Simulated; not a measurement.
# CHBrF+: an energy map over bond length C2–Br3 and bond length C2–H4

A grid of calculations on CHBrF, SMILES F[CH+]Br, charge +1, to see where the energy is lowest and how it rises around there.

Program: an electronic-structure code. Level of theory: RKS PBE0-D4/def2-TZVP. These are calculated values, not measurements.

### Step 1. Starting geometry

SMILES `F[CH+]Br`, 4 atoms, charge 1, spin multiplicity 1.

Atoms are counted from 1 here; the program's logs count them from 0.

Bond lengths: F1–C2 1.264 Å, C2–Br3 1.779 Å, C2–H4 1.114 Å. Angles: F1–C2–Br3 121.4°, F1–C2–H4 116.7°, Br3–C2–H4 121.9°.

As a file:

```
atom     x (Å)     y (Å)     z (Å)
  F1  -1.18028  -0.41296   0.39522
  C2  -0.10338   0.06586  -0.06167
 Br3   1.48083  -0.52635   0.48983
  H4  -0.19718   0.87345  -0.82338
```

### Step 2. Relaxing the molecule

File input.yaml:

```yaml
crystal:
  periodic: [false, false, false]
  atoms:
    - { symbol: F, position_ang: [-1.180279, -0.412964, 0.395224] }
    - { symbol: C, position_ang: [-0.10338, 0.065859, -0.06167] }
    - { symbol: Br, position_ang: [1.48083, -0.526349, 0.489829] }
    - { symbol: H, position_ang: [-0.19718, 0.873454, -0.823383] }
total_charge: 1
basis:
  gaussian: { orbitals: def2-TZVP }
hamiltonian:
  xc: pbe0
  dispersion: d4
output:
  forces: true
relax:
  f_tol: 0.003
  max_steps: 120
```

Run with:

```sh
dft run input.yaml --threads 1 --pin off --max-ram 2560MiB --backend cpu --events-out ev --progress --plain --runs-dir out
```

What it wrote (excerpt; [...] marks lines left out):

```text
Warning: RAYON_NUM_THREADS=1 ignored (pool sized by the plan → 1); use --threads N
[...]
Functional definition: PBE0
[...]
793 factors; their error is unknown
[...]
mean field -73795.82396993 eV, -2711.9465102890 hartree, gradient 1.6e-5 eV, S^2 0.000000; 0 other end points of the search recorded, 0 dependent functions left out
[...]
reference -73795.82398992 eV, -2711.9465110236 hartree; 25, 25 occupied and 91, 91 virtual orbitals, 793 factors
relax step   1: F+E_penalty+E_count = -73795.86419375 eV  Δ(F+E_penalty+E_count) = +0.000e0 eV  max|allowed force component| = 8.172e-1 eV/Å  Δτ_max = 0.0000 Å  (30 SCF iters, accepted)
[...]
relax step   5: F+E_penalty+E_count = -73795.87597390 eV  Δ(F+E_penalty+E_count) = +7.550e-3 eV  max|allowed force component| = 3.392e-1 eV/Å  Δτ_max = 0.0255 Å  (32 SCF iters, rejected (line search))
[...]
relax step   6: F+E_penalty+E_count = -73795.88353631 eV  Δ(F+E_penalty+E_count) = -1.263e-5 eV  max|allowed force component| = 2.143e-3 eV/Å  Δτ_max = 0.0007 Å  (33 SCF iters, accepted)
793 factors; their error is unknown
[...]
mean field -73795.84319289 eV, -2711.9472167196 hartree, gradient 5.7e-6 eV, S^2 0.000000; 1 other end points of the search recorded, 0 dependent functions left out
[...]
reference -73795.84321280 eV, -2711.9472174513 hartree; 25, 25 occupied and 91, 91 virtual orbitals, 793 factors
Total energy: -73795.88355622 eV, -2711.9487000447 hartree
Atom 0 at    -1.166142    -0.406540     0.389105 Å, force    -0.001674     0.000307    -0.000400 eV/Å
Atom 1 at    -0.101469     0.067215    -0.062979 Å, force    -0.000460     0.001499    -0.001069 eV/Å
Atom 2 at     1.464670    -0.520944     0.484802 Å, force     0.002143    -0.000192     0.000083 eV/Å
Atom 3 at    -0.197069     0.860269    -0.810929 Å, force    -0.000009    -0.001613     0.001386 eV/Å
Dipole moment:    -0.254381     0.318778    -0.299657 e Å
```

Run time: 22 s. Hardware: 1 thread of Arm Neoverse V2, shared host; peak memory 0.19 GiB.

Step by step: (the energy doesn't fall at every step)

```
step  energy from step 1 (eV)  largest force component (eV/Å)
   1                   0.0000                          0.8172
   2                  -0.0178                          0.2170
   3                  -0.0193                          0.0204
   4                  -0.0193                          0.0155
   5                  -0.0118                          0.3392
   6                  -0.0193                          0.0021
```

Close pairs (by a distance rule), those that changed most:

```
  bond  before (Å)  after (Å)  change (Å)
 C2–H4       1.114      1.094      -0.020
C2–Br3       1.779      1.760      -0.019
 F1–C2       1.264      1.250      -0.014
```

### Step 3. Plan of the scan

First coordinate, bond length C2–Br3: 13 values from 1.479 to 2.288 Å. Second coordinate, bond length C2–H4: 13 values from 0.897 to 1.641 Å.

Nothing else is relaxed (all other coordinates rigid). Energies count from the relaxed molecule at the same level. Points are written as (first, second).

Below, 3 of the grid's runs; all are launched alike.

### Step 4. The run at (1.749 Å, 1.083 Å)

File input.yaml:

```yaml
crystal:
  periodic: [false, false, false]
  atoms:
    - { symbol: F, position_ang: [-1.166142, -0.40654, 0.389105] }
    - { symbol: C, position_ang: [-0.101469, 0.067215, -0.062979] }
    - { symbol: Br, position_ang: [1.454584, -0.517156, 0.481274] }
    - { symbol: H, position_ang: [-0.196081, 0.852076, -0.803202] }
total_charge: 1
basis:
  gaussian: { orbitals: def2-TZVP }
hamiltonian:
  xc: pbe0
  dispersion: d4
output:
  forces: true
```

Run with:

```sh
dft run input.yaml --threads 1 --pin off --max-ram 2560MiB --backend cpu --events-out ev --progress --plain --runs-dir out
```

What it wrote (excerpt; [...] marks lines left out):

```text
Warning: RAYON_NUM_THREADS=1 ignored (pool sized by the plan → 1); use --threads N
[...]
[... 1 set-up line as earlier in the session ...]
[...]
793 factors; their error is unknown
[...]
mean field -73795.83887769 eV, -2711.9470581390 hartree, gradient 7.2e-5 eV, S^2 0.000000; 0 other end points of the search recorded, 0 dependent functions left out
[...]
reference -73795.83889754 eV, -2711.9470588684 hartree; 25, 25 occupied and 91, 91 virtual orbitals, 793 factors
Total energy: -73795.87929283 eV, -2711.9485433680 hartree
Atom 0 at    -1.166142    -0.406540     0.389105 Å, force    -0.076944    -0.017332     0.016595 eV/Å
Atom 1 at    -0.101469     0.067215    -0.062979 Å, force    -0.209213    -0.144139     0.137341 eV/Å
Atom 2 at     1.454584    -0.517156     0.481274 Å, force     0.333203    -0.120171     0.111767 eV/Å
Atom 3 at    -0.196081     0.852076    -0.803202 Å, force    -0.047046     0.281641    -0.265703 eV/Å
Dipole moment:    -0.243153     0.313793    -0.295004 e Å
```

Wall time 2.7 s (1 thread of Arm Neoverse V2, shared host); peak memory 0.18 GiB.

On the map this point reads 0.10 kcal/mol.

### Step 5. Point (1.951 Å, 0.959 Å)

File input.yaml:

```yaml
crystal:
  periodic: [false, false, false]
  atoms:
    - { symbol: F, position_ang: [-1.166142, -0.40654, 0.389105] }
    - { symbol: C, position_ang: [-0.101469, 0.067215, -0.062979] }
    - { symbol: Br, position_ang: [1.634299, -0.584648, 0.544133] }
    - { symbol: H, position_ang: [-0.185248, 0.762212, -0.718449] }
total_charge: 1
basis:
  gaussian: { orbitals: def2-TZVP }
hamiltonian:
  xc: pbe0
  dispersion: d4
output:
  forces: true
```

Run with:

```sh
dft run input.yaml --threads 1 --pin off --max-ram 2560MiB --backend cpu --events-out ev --progress --plain --runs-dir out
```

What it wrote (excerpt; [...] marks lines left out):

```text
Warning: RAYON_NUM_THREADS=1 ignored (pool sized by the plan → 1); use --threads N
[...]
[... 1 set-up line as earlier in the session ...]
[...]
793 factors; their error is unknown
[...]
mean field -73795.00675821 eV, -2711.9164783121 hartree, gradient 2.2e-5 eV, S^2 0.000000; 0 other end points of the search recorded, 0 dependent functions left out
[...]
reference -73795.00677797 eV, -2711.9164790383 hartree; 25, 25 occupied and 91, 91 virtual orbitals, 793 factors
Total energy: -73795.04663790 eV, -2711.9179438638 hartree
Atom 0 at    -1.166142    -0.406540     0.389105 Å, force     0.867788     0.135350    -0.131906 eV/Å
Atom 1 at    -0.101469     0.067215    -0.062979 Å, force     2.872846    -6.412076     6.038051 eV/Å
Atom 2 at     1.634299    -0.584648     0.544133 Å, force    -3.440447     1.260156    -1.173318 eV/Å
Atom 3 at    -0.185248     0.762212    -0.718449 Å, force    -0.300188     5.016571    -4.732826 eV/Å
Dipole moment:    -0.414372     0.346673    -0.325239 e Å
```

Run time: 3 s. Hardware: 1 thread of Arm Neoverse V2, shared host; peak memory 0.18 GiB.

Energy on the map's scale: 19 kcal/mol.

### Step 6. Point (2.221 Å, 0.959 Å)

input.yaml, as its differences from that of step 5:

```diff
@@ -5,3 +5,3 @@
     - { symbol: C, position_ang: [-0.101469, 0.067215, -0.062979] }
-    - { symbol: Br, position_ang: [1.634299, -0.584648, 0.544133] }
+    - { symbol: Br, position_ang: [1.874513, -0.674859, 0.628151] }
     - { symbol: H, position_ang: [-0.185248, 0.762212, -0.718449] }
```

Run with:

```sh
dft run input.yaml --threads 1 --pin off --max-ram 2560MiB --backend cpu --events-out ev --progress --plain --runs-dir out
```

What it wrote (excerpt; [...] marks lines left out):

```text
Warning: RAYON_NUM_THREADS=1 ignored (pool sized by the plan → 1); use --threads N
[...]
[... 1 set-up line as earlier in the session ...]
[...]
793 factors; their error is unknown
[...]
mean field -73793.75293150 eV, -2711.8704010306 hartree, gradient 1.6e-5 eV, S^2 0.000000; 0 other end points of the search recorded, 0 dependent functions left out
[...]
reference -73793.75295173 eV, -2711.8704017740 hartree; 25, 25 occupied and 91, 91 virtual orbitals, 793 factors
Total energy: -73793.79155815 eV, -2711.8718205337 hartree
Atom 0 at    -1.166142    -0.406540     0.389105 Å, force     1.657528     0.366295    -0.353537 eV/Å
Atom 1 at    -0.101469     0.067215    -0.062979 Å, force     2.950928    -7.116590     6.702521 eV/Å
Atom 2 at     1.874513    -0.674859     0.628151 Å, force    -4.428774     1.617593    -1.506026 eV/Å
Atom 3 at    -0.185248     0.762212    -0.718449 Å, force    -0.179683     5.132702    -4.842958 eV/Å
Dipole moment:    -0.634139     0.416600    -0.390208 e Å
```

Run time: 2.8 s. Hardware: 1 thread of Arm Neoverse V2, shared host; peak memory 0.18 GiB.

On the map this point reads 48 kcal/mol.

### Step 7. The map

169 points were computed. Energies in kcal/mol, from the relaxed molecule at the same level:

| bond length C2–H4 (Å) ↓, bond length C2–Br3 (Å) → | 1.479 | 1.546 | 1.614 | 1.681 | 1.749 | 1.816 | 1.884 | 1.951 | 2.019 | 2.086 | 2.153 | 2.221 | 2.288 |
| --- | --- | --- | --- | --- | --- | --- | --- | --- | --- | --- | --- | --- | --- |
| 1.641 | 96 | 72 | 58 | 51 | 48 | 49 | 52 | 57 | 63 | 69 | 76 | 83 | 90 |
| 1.579 | 89 | 66 | 51 | 44 | 41 | 42 | 45 | 50 | 56 | 63 | 70 | 77 | 83 |
| 1.517 | 82 | 59 | 44 | 37 | 34 | 35 | 38 | 43 | 49 | 56 | 63 | 70 | 77 |
| 1.455 | 75 | 52 | 37 | 30 | 27 | 28 | 32 | 37 | 43 | 49 | 56 | 64 | 71 |
| 1.393 | 69 | 45 | 31 | 23 | 21 | 22 | 25 | 30 | 36 | 43 | 50 | 57 | 64 |
| 1.331 | 62 | 39 | 25 | 17 | 14 | 15 | 19 | 24 | 30 | 37 | 44 | 51 | 59 |
| 1.269 | 57 | 33 | 19 | 11 | 9 | 10 | 13 | 18 | 24 | 31 | 39 | 46 | 53 |
| 1.207 | 52 | 29 | 14 | 7 | 4 | 5 | 8 | 14 | 20 | 27 | 34 | 42 | 49 |
| 1.145 | 49 | 26 | 11 | 4 | 1 | 2 | 5 | 11 | 17 | 24 | 31 | 39 | 46 |
| 1.083 | 49 | 25 | 10 | 3 | 0 | 1 | 5 | 10 | 16 | 23 | 31 | 38 | 46 |
| 1.021 | 51 | 27 | 13 | 5 | 2 | 3 | 7 | 12 | 19 | 26 | 33 | 41 | 49 |
| 0.959 | 58 | 34 | 19 | 12 | 9 | 10 | 14 | 19 | 26 | 33 | 40 | 48 | 56 |
| 0.897 | 71 | 47 | 33 | 25 | 23 | 24 | 27 | 33 | 39 | 47 | 54 | 62 | 70 |

The largest force on an atom (eV/Å) at each point:

```
bond length C2–H4 (Å) ↓, bond length C2–Br3 (Å) →  1.479  1.546  1.614  1.681  1.749  1.816  1.884  1.951  2.019  2.086  2.153  2.221  2.288
                                            1.641   19.6   13.5    9.2    6.4    4.8    4.7    4.7    4.7    4.6    4.6    4.5    4.4    4.4
                                            1.579   19.7   13.6    9.3    6.5    4.8    4.8    4.8    4.8    4.7    4.7    4.6    4.5    4.5
                                            1.517   19.8   13.7    9.4    6.6    4.9    4.8    4.8    4.8    4.7    4.7    4.6    4.6    4.5
                                            1.455   19.8   13.7    9.4    6.5    4.8    4.8    4.7    4.7    4.6    4.6    4.6    4.6    4.5
                                            1.393   19.7   13.6    9.2    6.4    4.6    4.6    4.5    4.5    4.5    4.5    4.6    4.7    4.6
                                            1.331   19.6   13.4    9.0    6.1    4.3    4.2    4.2    4.2    4.2    4.5    4.7    4.7    4.6
                                            1.269   19.2   13.0    8.6    5.6    3.8    3.7    3.6    3.7    4.3    4.6    4.7    4.8    4.7
                                            1.207   19.0   12.4    7.9    4.9    2.9    2.8    2.8    3.7    4.3    4.6    4.8    4.8    4.7
                                            1.145   19.1   12.0    6.9    3.7    1.7    1.5    2.9    3.8    4.3    4.7    4.8    4.8    4.8
                                            1.083   19.1   12.1    6.8    3.1    0.4    1.6    2.9    3.8    4.4    4.7    4.9    4.9    4.8
                                            1.021   19.2   12.1    6.9    3.1    3.1    4.0    5.0    5.7    6.1    6.4    6.5    6.6    6.6
                                            0.959   19.2   12.1    6.9    6.8    6.8    7.7    8.6    9.3    9.7   10.0   10.1   10.2   10.2
                                            0.897   19.2   12.1   12.1   12.1   12.1   13.0   13.8   14.5   14.9   15.2   15.3   15.4   15.5
```

### Step 8. Outcome

| quantity | value |
| --- | --- |
| lowest point | (1.749 Å, 1.083 Å), 0.10 kcal/mol |
| highest computed point | (1.479 Å, 1.641 Å), 95 kcal/mol above the lowest |
| largest force on an atom (eV/Å) | 0.4 at (1.749 Å, 1.083 Å) to 19.8 at (1.479 Å, 1.517 Å); 0.4 at the lowest point |
| time for the whole task | 8.3 min on 1 thread, shared host |

What this shows: The lowest computed point is at (1.749 Å, 1.083 Å), 0.10 kcal/mol from the relaxed molecule at the same level. No other kind of well shows on this grid. The highest computed point, (1.479 Å, 1.641 Å), lies 95 kcal/mol above the lowest. Round the minimum the two coordinates are nearly uncoupled.
